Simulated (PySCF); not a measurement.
# C3H7NSe: runs on many settings, part 2 of 2

PySCF 2.14.0. Atoms count from 0. The steps go on from the part before.

### 6 Spin-spin couplings: HF/def2-SVP in acetonitrile

Job settings and geometry (Å):

```
{"job": {"kind": "j", "xc": "HF", "basis": "def2-SVP", "solvent": "acetonitrile"}, "charge": 0, "multiplicity": 1}
C      1.773281    -0.056416     0.170058
N      0.922526    -0.581836    -0.855073
C     -0.324224    -0.637620    -0.727611
C     -1.163216    -0.223349     0.439581
Se    -1.543041     1.729936     0.371416
H      2.692024     0.279644    -0.308859
H      2.027597    -0.851424     0.874819
H      1.329574     0.775071     0.727871
H     -0.871762    -1.026927    -1.580543
H     -0.654746    -0.373111     1.393080
H     -2.124582    -0.736750     0.447641
H     -2.062231     1.702096    -0.978408
```

With the program's defaults for keys left out, this is: HF/def2-SVP indirect spin-spin coupling, non-relativistic, IEF-PCM acetonitrile.

The program printed:

```text
final grid: 95296 points
cycle   1  E = -2571.4396863348  dE = -1.244e-01  |g| = 4.695e-01  |ddm| = 3.415e+00
cycle   2  E = -2571.5038402203  dE = -6.415e-02  |g| = 2.339e-01  |ddm| = 6.655e-01
cycle   3  E = -2571.5168335222  dE = -1.299e-02  |g| = 6.615e-02  |ddm| = 2.663e-01
cycle   4  E = -2571.5185352985  dE = -1.702e-03  |g| = 1.902e-02  |ddm| = 1.202e-01
cycle   5  E = -2571.5186660979  dE = -1.308e-04  |g| = 5.463e-03  |ddm| = 3.614e-02
cycle   6  E = -2571.5186910781  dE = -2.498e-05  |g| = 2.653e-03  |ddm| = 1.769e-02
cycle   7  E = -2571.5186953022  dE = -4.224e-06  |g| = 9.677e-04  |ddm| = 6.549e-03
cycle   8  E = -2571.5186960713  dE = -7.691e-07  |g| = 3.243e-04  |ddm| = 2.510e-03
cycle   9  E = -2571.5186961594  dE = -8.802e-08  |g| = 8.402e-05  |ddm| = 9.359e-04
cycle  10  E = -2571.5186961656  dE = -6.245e-09  |g| = 2.593e-05  |ddm| = 2.953e-04
cycle  11  E = -2571.5186961661  dE = -5.089e-10  |g| = 9.233e-06  |ddm| = 8.953e-05
converged SCF energy = -2571.5186961661

Indirect spin-spin couplings (Hz)
  i      j    bonds     total        FC       PSO       DSO        SD
  0 C    1 N    1   -139.386  -139.194     0.538    -0.088    -0.641
  0 C    2 C    2   -191.990  -191.542    -0.394    -0.055         -
  0 C    3 C    3     66.706    66.706    -0.044     0.044         -
  0 C    5 H    1    246.261   245.091     0.451     0.719         -
  0 C    6 H    1    273.700   272.432     0.518     0.750         -
  0 C    7 H    1    236.604   235.291     0.462     0.851         -
  0 C    8 H    3     72.450    72.757     0.271    -0.578         -
  0 C    9 H    4    -20.758   -20.990    -0.113     0.345         -
  0 C   10 H    4    -11.778   -11.683     0.217    -0.312         -
  0 C   11 H    5      2.433     2.595     0.094    -0.256         -
  1 N    2 C    1   -525.747  -490.205     8.136    -0.082   -43.596
  1 N    3 C    2    135.271   133.472     0.173     0.006     1.621
  1 N    5 H    2     32.687    33.183     0.333     0.034    -0.863
  1 N    6 H    2    151.983   152.740    -0.151     0.053    -0.659
  1 N    7 H    2     54.815    55.279    -0.029     0.069    -0.504
  1 N    8 H    2    121.235   120.917     1.338     0.152    -1.172
  1 N    9 H    3    -51.224   -51.627     0.150     0.006     0.246
  1 N   10 H    3    -30.027   -30.532     0.002     0.179     0.325
  1 N   11 H    4      5.552     6.085    -0.030     0.026    -0.529
  2 C    3 C    1    368.609   369.534    -1.235     0.310         -
  2 C    5 H    3     70.249    70.520     0.282    -0.553         -
  2 C    6 H    3    252.117   252.374    -0.025    -0.233         -
  2 C    7 H    3     93.230    93.529    -0.358     0.058         -
  2 C    8 H    1    494.700   494.319    -0.692     1.074         -
  2 C    9 H    2    -98.558   -98.522    -0.105     0.069         -
  2 C   10 H    2    -60.154   -60.062    -0.166     0.074         -
  2 C   11 H    3     13.636    13.364    -0.086     0.358         -
  3 C    5 H    4    -18.479   -18.434     0.221    -0.267         -
  3 C    6 H    4    -77.111   -77.206     0.015     0.080         -
  3 C    7 H    4    -26.991   -27.277    -0.162     0.448         -
  3 C    8 H    2    -54.636   -54.617     0.009    -0.027         -
  3 C    9 H    1    255.350   253.805     0.323     1.222         -
  3 C   10 H    1    257.305   255.815     0.338     1.152         -
  3 C   11 H    2    -11.139   -11.396     0.382    -0.125         -
  5 H    6 H    2    -47.151   -46.669     2.020    -2.501         -
  5 H    7 H    2    -28.021   -27.683     1.948    -2.286         -
  5 H    8 H    4    -20.332   -19.744     1.238    -1.826         -
  5 H    9 H    5      6.095     6.262     0.819    -0.986         -
  5 H   10 H    5      3.139     3.665     1.078    -1.604         -
  5 H   11 H    6     -1.333    -0.856     0.434    -0.911         -
  6 H    7 H    2    -55.786   -55.531     1.867    -2.122         -
  6 H    8 H    4    -80.621   -80.024     1.187    -1.784         -
  6 H    9 H    5     29.149    28.445    -0.822     1.526         -
  6 H   10 H    5     16.326    16.519     0.655    -0.848         -
  6 H   11 H    6     -4.138    -3.318     0.688    -1.508         -
  7 H    8 H    4    -29.066   -28.441     1.186    -1.810         -
  7 H    9 H    5     11.076     9.849    -1.375     2.602         -
  7 H   10 H    5      5.113     5.455     0.805    -1.147         -
  7 H   11 H    6     -2.547    -1.244     0.153    -1.455         -
  8 H    9 H    3     31.719    32.296     1.687    -2.264         -
  8 H   10 H    3     18.465    17.848     0.104     0.513         -
  8 H   11 H    4     -2.232    -3.436    -0.382     1.587         -
  9 H   10 H    2    -29.785   -30.170     1.885    -1.500         -
  9 H   11 H    3     10.757    13.236     1.368    -3.848         -
 10 H   11 H    3      3.121     2.951     0.144     0.026         -
```

Wall time 10 s (1 thread of Arm Neoverse V1, shared host); peak memory 0.68 GiB.

A normal end doesn't make this result sound: the reference is near a triplet instability, so Fermi-contact and spin-dipole terms are unreliable. Its HOMO lies at -9.24 eV, against -6.56 eV in step 4 (PBE0/def2-TZVP), a different level, so the two don't compare directly.

### 7 Results

What follows sums up all 2 parts.

| quantity | value |
| --- | --- |
| shieldings of C, H, N (HF/6-31G, water, a mean where the table joins atoms) | C2 42.3, C0 173.9, C3 191.4, H8 25.0, H5 29.7, H9 30.4, H11 31.6, N1 -83.3 ppm and more |
| lowest singlet (PBE0/Sadlej pVTZ) | 4.16 eV (298 nm), f = 0.010 |
| brightest single state of those computed | state 4, 5.77 eV, f = 0.017 |
| lowest triplet | 3.52 eV |
| surface potential, least and greatest | -1.65 V and 1.22 V |
| largest coupling of the table (PBE0/def2-TZVP) | 1J(C,H) C2–H8, 170.6 Hz |
| property runs in this session | 5, of which 1 failed and 1 gave unsound results |

In words: Single values in the summary come from the first run of each kind that ended normally (HF/6-31G; PBE0/Sadlej pVTZ; PBE0/def2-TZVP), which need not be the best level. At HF/6-31G: The widest tensor belongs to Se4: span 823 ppm, with a paramagnetic part of -849 ppm. The lowest singlet, at 4.16 eV, is HOMO→LUMO 0.92 and is weak; of the 6 states computed, the strongest absorption comes from state 4 at 5.77 eV. The lowest triplet lies 0.64 eV below the lowest singlet (triplets in Tamm-Dancoff, singlets in full TDDFT). At PBE0/Sadlej pVTZ, counted by nearest atom on the grid, the HOMO lies on Se4 51 %; N1 22 %, the LUMO on Se4 26 %; N1 21 %. In the run at PBE0/def2-TZVP, the largest coupling of the table is C2–H8, 170.6 Hz, of which the Fermi-contact term gives 169.7 Hz. Couplings across rotatable bonds belong to this one conformer; where others are populated, the observed values are averages. Spin-orbit coupling is left out, which matters for shieldings and couplings at and beside the heavy atoms. Couplings from bases without tight functions are rough.
